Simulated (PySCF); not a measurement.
**Solver options tried on InCl**

The same problem is solved with other solver options, one edit a run.

Method: each script names its method and basis; program: PySCF 2.14.0.

1 further run of the same task is left out (it didn't finish).

## (1) Starting geometry

InCl: 2 atoms, charge 0, spin multiplicity 1.

Bond lengths: In1–Cl2 2.360 Å.

## (2) Base script

The input, input.py:

```python
from pyscf import gto, scf, mp

mol = gto.M(
    atom='In 0 0 0; Cl 0 0 2.36',
    basis='def2-svp',
    ecp={'In': 'def2-svp'},
    charge=0,
    spin=0,
    verbose=4,
)
mf = scf.UHF(mol)
mf.kernel()
mp.MP2(mf, frozen=9).kernel()
mf.dip_moment()
print('orbital energies (hartree):', [e[max(0, n-3):n+3].round(4) for e, n in zip(mf.mo_energy, mol.nelec)])
```

Started as:

```
$ python input.py
```

The log of this run is left out.

It gives: E(SCF) = -648.646430 Eh, 11 cycles, E(MP2) − E(SCF) = -0.19410 Eh, μ = 2.83 D (of the SCF density).

The bond length is a typed value, not an optimised one.

## (3) Damping 0.95

Edit 1 changes damping: none → 0.95.

Edit input.py of step 2 so:

```diff
@@ -11,2 +11,4 @@
 mf = scf.UHF(mol)
+mf.damp = 0.95
+mf.diis_start_cycle = 8
 mf.kernel()
```

Started as:

```
$ python input.py
```

The log of the run:

```text
PySCF version 2.14.0

[INPUT] verbose = 4
[INPUT] num. atoms = 2
[INPUT] num. electrons = 38
[INPUT] charge = 0
[INPUT] spin (= nelec alpha-beta = 2S) = 0
[INPUT] symmetry False subgroup None
[INPUT] Mole.unit = angstrom
[INPUT] Symbol           X                Y                Z      unit          X                Y                Z       unit  Magmom
[INPUT]  1 In     0.000000000000   0.000000000000   0.000000000000 AA    0.000000000000   0.000000000000   0.000000000000 Bohr   0.0
[INPUT]  2 Cl     0.000000000000   0.000000000000   2.360000000000 AA    0.000000000000   0.000000000000   4.459753653974 Bohr   0.0

nuclear repulsion = 80.0492645332373
number of shells = 18
number of NR pGTOs = 97
number of NR cGTOs = 44
basis = def2-svp
ecp = {'In': 'def2-svp'}

******** <class 'pyscf.scf.uhf.UHF'> ********
method = UHF
initial guess = minao
damping factor = 0.95
level_shift factor = 0
DIIS = <class 'pyscf.scf.diis.CDIIS'>
diis_start_cycle = 8
diis_space = 8
diis_damp = 0
SCF conv_tol = 1e-09
SCF conv_tol_grad = None
SCF max_cycles = 50
direct_scf = True
direct_scf_tol = 1e-13
number electrons alpha = 19  beta = 19
Set gradient conv threshold to 3.16228e-05
init E= -626.957506897403
[... the frontier-level lines of each cycle are left out ...]
cycle= 1 E= -648.375667770745  delta_E= -21.4  |g|= 0.777  |ddm|= 8.29
cycle= 2 E= -648.397864675314  delta_E= -0.0222  |g|= 0.742  |ddm|= 0.0827
cycle= 3 E= -648.4183390561  delta_E= -0.0205  |g|= 0.709  |ddm|= 0.0799
cycle= 4 E= -648.437264879146  delta_E= -0.0189  |g|= 0.677  |ddm|= 0.0772
cycle= 5 E= -648.454779012321  delta_E= -0.0175  |g|= 0.646  |ddm|= 0.0745
cycle= 6 E= -648.470993160343  delta_E= -0.0162  |g|= 0.617  |ddm|= 0.0719
cycle= 7 E= -648.486001605164  delta_E= -0.015  |g|= 0.589  |ddm|= 0.0692
cycle= 8 E= -648.636816731055  delta_E= -0.151  |g|= 0.195  |ddm|= 1.46
cycle= 9 E= -648.645530198421  delta_E= -0.00871  |g|= 0.049  |ddm|= 0.188
cycle= 10 E= -648.646391464758  delta_E= -0.000861  |g|= 0.00511  |ddm|= 0.0825
cycle= 11 E= -648.646423718333  delta_E= -3.23e-05  |g|= 0.00177  |ddm|= 0.0174
cycle= 12 E= -648.646429618645  delta_E= -5.9e-06  |g|= 0.000336  |ddm|= 0.0111
cycle= 13 E= -648.646429814078  delta_E= -1.95e-07  |g|= 0.000137  |ddm|= 0.000897
cycle= 14 E= -648.646429860334  delta_E= -4.63e-08  |g|= 4.4e-05  |ddm|= 0.00045
cycle= 15 E= -648.646429865105  delta_E= -4.77e-09  |g|= 1.57e-05  |ddm|= 0.000156
cycle= 16 E= -648.64642986592  delta_E= -8.14e-10  |g|= 4.87e-06  |ddm|= 7.46e-05
Extra cycle  E= -648.646429865978  delta_E= -5.84e-11  |g|= 3.19e-06  |ddm|= 1.32e-05
converged SCF energy = -648.646429865978  <S^2> = 5.99087e-10  2S+1 = 1

******** <class 'pyscf.mp.ump2.UMP2'> ********
nocc = (np.int64(10), np.int64(10)), nmo = (35, 35)
frozen orbitals 9
E(UMP2) = -648.840534817678  E_corr = -0.194104951699399
E(SCS-UMP2) = -648.835682485788  E_corr = -0.189252619810019
E_corr(same-spin) = -0.0503922948799161
E_corr(oppo-spin) = -0.143712656819483
Dipole moment(X, Y, Z, Debye): -0.00000,  0.00000, -2.83182
orbital energies (hartree): [array([-0.4226, -0.4226, -0.3297,  0.027 ,  0.027 ,  0.1034]), array([-0.4226, -0.4226, -0.3297,  0.027 ,  0.027 ,  0.1034])]
```

It took 1.3 s on 1 thread, shared host.

This run: E(SCF) = -648.646430 Eh (no change), 16 cycles, E(MP2) − E(SCF) = -0.19410 Eh, μ = 2.83 D (of the SCF density).

The script also starts DIIS later, which adds to the count of cycles.

## (4) Second-order solver on

Edit 2 changes second-order solver: off → on.

Edit input.py of step 2 so:

```diff
@@ -11,2 +11,3 @@
 mf = scf.UHF(mol)
+mf = mf.newton()
 mf.kernel()
```

Started as:

```
$ python input.py
```

The log of the run:

```text
[... 20 set-up lines left out, the same as in an earlier log ...]
******** <class 'pyscf.soscf.newton_ah.SecondOrderUHF'> ********
method = SecondOrderUHF
[... 1 set-up line left out, the same as in an earlier log ...]
damping factor = 0
[... 2 set-up lines left out, the same as in an earlier log ...]
diis_start_cycle = 1
[... 8 set-up lines left out, the same as in an earlier log ...]
******** <class 'pyscf.scf.uhf.UHF'> Newton solver flags ********
SCF tol = 1e-09
conv_tol_grad = None
max. SCF cycles = 50
[... 2 set-up lines left out, the same as in an earlier log ...]
max_cycle_inner = 12
max_stepsize = 0.05
ah_start_tol = 1e+09
ah_level_shift = 0
ah_conv_tol = 1e-12
ah_lindep = 1e-14
ah_start_cycle = 1
ah_max_cycle = 40
ah_grad_trust_region = 2.5
kf_interval = 4
kf_trust_region = 5
canonicalization = True
Set conv_tol_grad to 3.16228e-05
[... the frontier-level lines of each cycle are left out ...]
Initial guess E= -648.375667770745  |g|= 0.776563
macro= 0  E= -648.645596041922  delta_E= -0.269928  |g|= 0.120744  3 KF 10 JK
macro= 1  E= -648.646429866015  delta_E= -0.000833824  |g|= 6.46034e-05  3 KF 12 JK
macro= 2  E= -648.646429866015  delta_E= -2.27374e-13  |g|= 3.60145e-06  1 KF 2 JK
Canonicalize SCF orbitals
macro X = 3  E=-648.646429866015  |g|= 3.60145e-06  total 8 KF 28 JK
converged SCF energy = -648.646429866015  <S^2> = 1.0489742e-10  2S+1 = 1

******** <class 'pyscf.mp.ump2.UMP2'> ********
nocc = (np.int64(10), np.int64(10)), nmo = (35, 35)
frozen orbitals 9
E(UMP2) = -648.840534818856  E_corr = -0.194104952841028
E(SCS-UMP2) = -648.835682480363  E_corr = -0.189252614347728
E_corr(same-spin) = -0.0503923027632757
E_corr(oppo-spin) = -0.143712650077753
Dipole moment(X, Y, Z, Debye): -0.00000, -0.00000, -2.83184
orbital energies (hartree): [array([-0.4226, -0.4226, -0.3297,  0.027 ,  0.027 ,  0.1034]), array([-0.4226, -0.4226, -0.3297,  0.027 ,  0.027 ,  0.1034])]
```

It took 1.2 s on 1 thread, shared host.

Result: E(SCF) = -648.646430 Eh (no change), 3 macro-iterations, E(MP2) − E(SCF) = -0.19410 Eh, μ = 2.83 D (of the SCF density).

## (5) Point-group symmetry on

Edit 3 changes point-group symmetry: off → on.

Edit input.py of step 2 so:

```diff
@@ -8,2 +8,3 @@
     spin=0,
+    symmetry=True,
     verbose=4,
```

Started as:

```
$ python input.py
```

The log of the run, cut to the lines that bear on the results:

```text
[lines on the frontier levels of each cycle are left out]
[... 7 set-up lines left out, the same as in an earlier log ...]
[INPUT] symmetry True subgroup None
[... 6 set-up lines left out, the same as in an earlier log ...]
point group symmetry = Coov
symmetry origin: [0.         0.         1.14872443]
symmetry axis x: [1. 0. 0.]
symmetry axis y: [0. 1. 0.]
symmetry axis z: [0. 0. 1.]
num. orbitals of irrep A1 = 18
num. orbitals of irrep E1x = 10
num. orbitals of irrep E1y = 10
num. orbitals of irrep E2x = 3
num. orbitals of irrep E2y = 3
[... 6 set-up lines left out, the same as in an earlier log ...]
******** <class 'pyscf.scf.uhf_symm.SymAdaptedUHF'> ********
method = SymAdaptedUHF
[... 13 set-up lines left out, the same as in an earlier log ...]
Freeze 0 electrons in irreps []
    38 free electrons in irreps A1 E1x E1y E2x E2y
[... 1 set-up line left out, the same as in an earlier log ...]
init E= -626.957506897403
cycle= 1 E= -648.375667770746  delta_E= -21.4  |g|= 0.777  |ddm|= 8.29
cycle= 2 E= -648.629292240822  delta_E= -0.254  |g|= 0.254  |ddm|= 1.93
cycle= 3 E= -648.645997765579  delta_E= -0.0167  |g|= 0.0169  |ddm|= 0.209
cycle= 4 E= -648.646376825172  delta_E= -0.000379  |g|= 0.00634  |ddm|= 0.0764
cycle= 5 E= -648.646421301686  delta_E= -4.45e-05  |g|= 0.00208  |ddm|= 0.0193
cycle= 6 E= -648.646429515573  delta_E= -8.21e-06  |g|= 0.000385  |ddm|= 0.0125
cycle= 7 E= -648.646429800702  delta_E= -2.85e-07  |g|= 0.000154  |ddm|= 0.00122
cycle= 8 E= -648.646429859871  delta_E= -5.92e-08  |g|= 4.45e-05  |ddm|= 0.000541
cycle= 9 E= -648.646429864775  delta_E= -4.9e-09  |g|= 1.83e-05  |ddm|= 0.00015
cycle= 10 E= -648.64642986584  delta_E= -1.07e-09  |g|= 6.49e-06  |ddm|= 8.18e-05
cycle= 11 E= -648.646429865997  delta_E= -1.57e-10  |g|= 2.51e-06  |ddm|= 3.32e-05
Extra cycle  E= -648.646429866013  delta_E= -1.66e-11  |g|= 1.66e-06  |ddm|= 7.11e-06
converged SCF energy = -648.646429866013  <S^2> = 1.882654e-10  2S+1 = 1

******** <class 'pyscf.mp.ump2.UMP2'> ********
nocc = (np.int64(10), np.int64(10)), nmo = (35, 35)
frozen orbitals 9
E(UMP2) = -648.840534841984  E_corr = -0.194104975971284
E(SCS-UMP2) = -648.835682505674  E_corr = -0.189252639661332
E_corr(same-spin) = -0.0503923055817802
E_corr(oppo-spin) = -0.143712670389504
Dipole moment(X, Y, Z, Debye):  0.00000,  0.00000, -2.83183
orbital energies (hartree): [array([-0.4226, -0.4226, -0.3297,  0.027 ,  0.027 ,  0.1034]), array([-0.4226, -0.4226, -0.3297,  0.027 ,  0.027 ,  0.1034])]
```

Wall time 1.2 s (1 thread, shared host).

Outcome: E(SCF) = -648.646430 Eh (no change), 11 cycles, E(MP2) − E(SCF) = -0.19410 Eh, μ = 2.83 D (of the SCF density).

## (6) Level shift 0.1 hartree

Edit 4 changes level shift: none → 0.1 hartree.

Edit input.py of step 2 so:

```diff
@@ -11,2 +11,3 @@
 mf = scf.UHF(mol)
+mf.level_shift = 0.1
 mf.kernel()
```

Started as:

```
$ python input.py
```

The log of the run:

```text
[... 24 set-up lines left out, the same as in an earlier log ...]
level_shift factor = 0.1
[... 11 set-up lines left out, the same as in an earlier log ...]
init E= -626.957506897403
[... the frontier-level lines of each cycle are left out ...]
cycle= 1 E= -648.411720689434  delta_E= -21.5  |g|= 0.757  |ddm|= 8.25
cycle= 2 E= -648.638712935879  delta_E= -0.227  |g|= 0.187  |ddm|= 1.56
cycle= 3 E= -648.645755689021  delta_E= -0.00704  |g|= 0.0183  |ddm|= 0.129
cycle= 4 E= -648.646294718223  delta_E= -0.000539  |g|= 0.00746  |ddm|= 0.0803
cycle= 5 E= -648.646413913572  delta_E= -0.000119  |g|= 0.00256  |ddm|= 0.0415
cycle= 6 E= -648.646428136803  delta_E= -1.42e-05  |g|= 0.000714  |ddm|= 0.0148
cycle= 7 E= -648.646429620077  delta_E= -1.48e-06  |g|= 0.000258  |ddm|= 0.00338
cycle= 8 E= -648.646429835968  delta_E= -2.16e-07  |g|= 8.58e-05  |ddm|= 0.00107
cycle= 9 E= -648.646429861501  delta_E= -2.55e-08  |g|= 3.11e-05  |ddm|= 0.000359
cycle= 10 E= -648.64642986508  delta_E= -3.58e-09  |g|= 1.32e-05  |ddm|= 0.000136
cycle= 11 E= -648.646429865824  delta_E= -7.44e-10  |g|= 5.85e-06  |ddm|= 6.58e-05
Extra cycle  E= -648.64642986593  delta_E= -1.07e-10  |g|= 4.03e-06  |ddm|= 1.99e-05
converged SCF energy = -648.64642986593  <S^2> = 1.278508e-09  2S+1 = 1

******** <class 'pyscf.mp.ump2.UMP2'> ********
nocc = (np.int64(10), np.int64(10)), nmo = (35, 35)
frozen orbitals 9
E(UMP2) = -648.840534840951  E_corr = -0.194104975020657
E(SCS-UMP2) = -648.835682504907  E_corr = -0.189252638976944
E_corr(same-spin) = -0.0503923050552046
E_corr(oppo-spin) = -0.143712669965452
Dipole moment(X, Y, Z, Debye): -0.00000, -0.00000, -2.83182
orbital energies (hartree): [array([-0.4226, -0.4226, -0.3297,  0.027 ,  0.027 ,  0.1034]), array([-0.4226, -0.4226, -0.3297,  0.027 ,  0.027 ,  0.1034])]
```

It took 1.2 s on 1 thread, shared host.

Result: E(SCF) = -648.646430 Eh (no change), 11 cycles, E(MP2) − E(SCF) = -0.19410 Eh, μ = 2.83 D (of the SCF density).

## (7) DIIS space 12

Edit 5 changes DIIS space: default → 12.

Edit input.py of step 2 so:

```diff
@@ -11,2 +11,3 @@
 mf = scf.UHF(mol)
+mf.diis_space = 12
 mf.kernel()
```

Started as:

```
$ python input.py
```

The log of the run:

```text
[... 27 set-up lines left out, the same as in an earlier log ...]
diis_space = 12
[... 8 set-up lines left out, the same as in an earlier log ...]
init E= -626.957506897403
[... the frontier-level lines of each cycle are left out ...]
cycle= 1 E= -648.375667770745  delta_E= -21.4  |g|= 0.777  |ddm|= 8.29
cycle= 2 E= -648.629292240821  delta_E= -0.254  |g|= 0.254  |ddm|= 1.93
cycle= 3 E= -648.645997765578  delta_E= -0.0167  |g|= 0.0169  |ddm|= 0.209
cycle= 4 E= -648.646376825172  delta_E= -0.000379  |g|= 0.00634  |ddm|= 0.0764
cycle= 5 E= -648.646421301686  delta_E= -4.45e-05  |g|= 0.00208  |ddm|= 0.0193
cycle= 6 E= -648.646429515573  delta_E= -8.21e-06  |g|= 0.000385  |ddm|= 0.0125
cycle= 7 E= -648.646429800702  delta_E= -2.85e-07  |g|= 0.000154  |ddm|= 0.00122
cycle= 8 E= -648.646429859871  delta_E= -5.92e-08  |g|= 4.45e-05  |ddm|= 0.000541
cycle= 9 E= -648.646429864774  delta_E= -4.9e-09  |g|= 1.83e-05  |ddm|= 0.00015
cycle= 10 E= -648.646429865861  delta_E= -1.09e-09  |g|= 6.09e-06  |ddm|= 8.49e-05
cycle= 11 E= -648.646429866013  delta_E= -1.52e-10  |g|= 1.71e-06  |ddm|= 3.8e-05
Extra cycle  E= -648.64642986602  delta_E= -6.48e-12  |g|= 1.16e-06  |ddm|= 4.72e-06
converged SCF energy = -648.64642986602  <S^2> = 9.1201713e-11  2S+1 = 1

******** <class 'pyscf.mp.ump2.UMP2'> ********
nocc = (np.int64(10), np.int64(10)), nmo = (35, 35)
frozen orbitals 9
E(UMP2) = -648.840534854288  E_corr = -0.194104988268244
E(SCS-UMP2) = -648.835682515356  E_corr = -0.189252649336406
E_corr(same-spin) = -0.0503923114447925
E_corr(oppo-spin) = -0.143712676823452
Dipole moment(X, Y, Z, Debye):  0.00000, -0.00000, -2.83183
orbital energies (hartree): [array([-0.4226, -0.4226, -0.3297,  0.027 ,  0.027 ,  0.1034]), array([-0.4226, -0.4226, -0.3297,  0.027 ,  0.027 ,  0.1034])]
```

Run time: 1.2 s. Hardware: 1 thread, shared host.

Outcome: E(SCF) = -648.646430 Eh (no change), 11 cycles, E(MP2) − E(SCF) = -0.19410 Eh, μ = 2.83 D (of the SCF density).

## (8) Initial guess atom

Edit 6 changes initial guess: minao → atom.

Edit input.py of step 2 so:

```diff
@@ -11,2 +11,3 @@
 mf = scf.UHF(mol)
+mf.init_guess = 'atom'
 mf.kernel()
```

Started as:

```
$ python input.py
```

The log of the run:

```text
[... 22 set-up lines left out, the same as in an earlier log ...]
initial guess = atom
[... 13 set-up lines left out, the same as in an earlier log ...]
Spherically averaged atomic HF for {'In', 'Cl'}
[... 1 set-up line left out, the same as in an earlier log ...]
******** <class 'pyscf.scf.atom_hf.AtomSphAverageRHF'> ********
method = AtomSphAverageRHF
[... 12 set-up lines left out, the same as in an earlier log ...]
atom = In
[... 1 set-up line left out, the same as in an earlier log ...]
Initial guess from minao.
init E= -167.723452264112
cycle= 1 E= -188.81396429845  delta_E= -21.1  |g|=    0  |ddm|= 11.6
cycle= 2 E= -189.089301326321  delta_E= -0.275  |g|=    0  |ddm|= 2.61
cycle= 3 E= -189.111528539269  delta_E= -0.0222  |g|=    0  |ddm|= 0.362
cycle= 4 E= -189.111668511323  delta_E= -0.00014  |g|=    0  |ddm|= 0.078
cycle= 5 E= -189.11168128305  delta_E= -1.28e-05  |g|=    0  |ddm|= 0.0286
cycle= 6 E= -189.111681310414  delta_E= -2.74e-08  |g|=    0  |ddm|= 0.00129
cycle= 7 E= -189.111681310541  delta_E= -1.26e-10  |g|=    0  |ddm|= 8.07e-05
Extra cycle  E= -189.111681310542  delta_E= -9.95e-13  |g|=    0  |ddm|= 5.5e-06
Atomic HF for atom  In  converged. SCF energy = -189.111681310542

******** <class 'pyscf.scf.atom_hf.AtomSphAverageRHF'> ********
method = AtomSphAverageRHF
initial guess = minao
damping factor = 0
level_shift factor = 0
DIIS = <class 'pyscf.scf.diis.CDIIS'>
diis_start_cycle = 1
diis_space = 8
diis_damp = 0
SCF conv_tol = 1e-09
SCF conv_tol_grad = None
SCF max_cycles = 50
direct_scf = True
direct_scf_tol = 1e-13
atom = Cl
Set gradient conv threshold to 3.16228e-05
Initial guess from minao.
init E= -459.076232193589
cycle= 1 E= -459.117036390558  delta_E= -0.0408  |g|=    0  |ddm|= 0.0448
cycle= 2 E= -459.117046106835  delta_E= -9.72e-06  |g|=    0  |ddm|= 0.0126
cycle= 3 E= -459.11704652559  delta_E= -4.19e-07  |g|=    0  |ddm|= 0.00136
cycle= 4 E= -459.117046534463  delta_E= -8.87e-09  |g|=    0  |ddm|= 0.000457
cycle= 5 E= -459.117046534584  delta_E= -1.21e-10  |g|=    0  |ddm|= 5.89e-05
Extra cycle  E= -459.117046534584  delta_E= 3.41e-13  |g|=    0  |ddm|= 2.11e-07
Atomic HF for atom  Cl  converged. SCF energy = -459.117046534584

init E= -648.620141505126
[... the frontier-level lines of each cycle are left out ...]
cycle= 1 E= -648.619199829283  delta_E= 0.000942  |g|= 0.173  |ddm|= 0.719
cycle= 2 E= -648.642820003627  delta_E= -0.0236  |g|= 0.0813  |ddm|= 0.407
cycle= 3 E= -648.646241254214  delta_E= -0.00342  |g|= 0.0106  |ddm|= 0.106
cycle= 4 E= -648.646415702451  delta_E= -0.000174  |g|= 0.0025  |ddm|= 0.0379
cycle= 5 E= -648.646428361669  delta_E= -1.27e-05  |g|= 0.000776  |ddm|= 0.0103
cycle= 6 E= -648.646429745557  delta_E= -1.38e-06  |g|= 0.000212  |ddm|= 0.00297
cycle= 7 E= -648.646429859327  delta_E= -1.14e-07  |g|= 5.34e-05  |ddm|= 0.000817
cycle= 8 E= -648.646429865651  delta_E= -6.32e-09  |g|= 1.27e-05  |ddm|= 0.000197
cycle= 9 E= -648.646429865934  delta_E= -2.83e-10  |g|= 5.58e-06  |ddm|= 3.29e-05
Extra cycle  E= -648.646429865991  delta_E= -5.73e-11  |g|= 3.39e-06  |ddm|= 1.07e-05
converged SCF energy = -648.646429865991  <S^2> = 3.1953817e-10  2S+1 = 1

******** <class 'pyscf.mp.ump2.UMP2'> ********
nocc = (np.int64(10), np.int64(10)), nmo = (35, 35)
frozen orbitals 9
E(UMP2) = -648.840534847511  E_corr = -0.19410498151936
E(SCS-UMP2) = -648.835682510501  E_corr = -0.189252644510081
E_corr(same-spin) = -0.0503923076690202
E_corr(oppo-spin) = -0.143712673850339
Dipole moment(X, Y, Z, Debye):  0.00000, -0.00000, -2.83182
orbital energies (hartree): [array([-0.4226, -0.4226, -0.3297,  0.027 ,  0.027 ,  0.1034]), array([-0.4226, -0.4226, -0.3297,  0.027 ,  0.027 ,  0.1034])]
```

Run time: 1.2 s. Hardware: 1 thread, shared host.

This run: E(SCF) = -648.646430 Eh (no change), 9 cycles, E(MP2) − E(SCF) = -0.19410 Eh, μ = 2.83 D (of the SCF density).

## (9) Comparison

```csv
run,E(SCF) (hartree),from base (eV),cycles,gap (eV),SCF dipole (D),after the SCF
base,-648.646430,0,11,9.71,2.83,"MP2 correlation -5.282 eV, core frozen"
damping 0.95,-648.646430,0.0000,16,9.71,2.83,"MP2 correlation -5.282 eV, core frozen"
second-order solver on,-648.646430,0.0000,3 macro,9.71,2.83,"MP2 correlation -5.282 eV, core frozen"
point-group symmetry on,-648.646430,0.0000,11,9.71,2.83,"MP2 correlation -5.282 eV, core frozen"
level shift 0.1 hartree,-648.646430,0.0000,11,9.71,2.83,"MP2 correlation -5.282 eV, core frozen"
DIIS space 12,-648.646430,0.0000,11,9.71,2.83,"MP2 correlation -5.282 eV, core frozen"
initial guess atom,-648.646430,0.0000,9,9.71,2.83,"MP2 correlation -5.282 eV, core frozen"
```

Wall time on 1 thread, shared host, start-up included: base 1.3 s; damping 0.95 1.3 s; second-order solver on 1.2 s; point-group symmetry on 1.2 s; level shift 0.1 hartree 1.2 s; DIIS space 12 1.2 s; initial guess atom 1.2 s.

Distance from each run's final energy (log10 hartree) by cycle:

| run | cycle 1 | cycle 2 | cycle 3 | cycle 5 | cycle 8 | cycle 12 |
| --- | --- | --- | --- | --- | --- | --- |
| base | -0.6 | -1.8 | -3.4 | -5.1 | -8.2 | done |
| damping 0.95 | -0.6 | -0.6 | -0.6 | -0.7 | -2.0 | -6.6 |
| second-order solver on | -3.1 | < -11 | < -11 | done | done | done |
| point-group symmetry on | -0.6 | -1.8 | -3.4 | -5.1 | -8.2 | done |
| level shift 0.1 hartree | -0.6 | -2.1 | -3.2 | -4.8 | -7.5 | done |
| DIIS space 12 | -0.6 | -1.8 | -3.4 | -5.1 | -8.2 | done |
| initial guess atom | -1.6 | -2.4 | -3.7 | -5.8 | -9.5 | done |

In words: The SCF energy stays the same, to the digits that matter, with damping 0.95 or second-order solver on or point-group symmetry on or level shift 0.1 hartree or DIIS space 12 or initial guess atom. The base needs 11 cycles and the run with damping 0.95 needs 16.
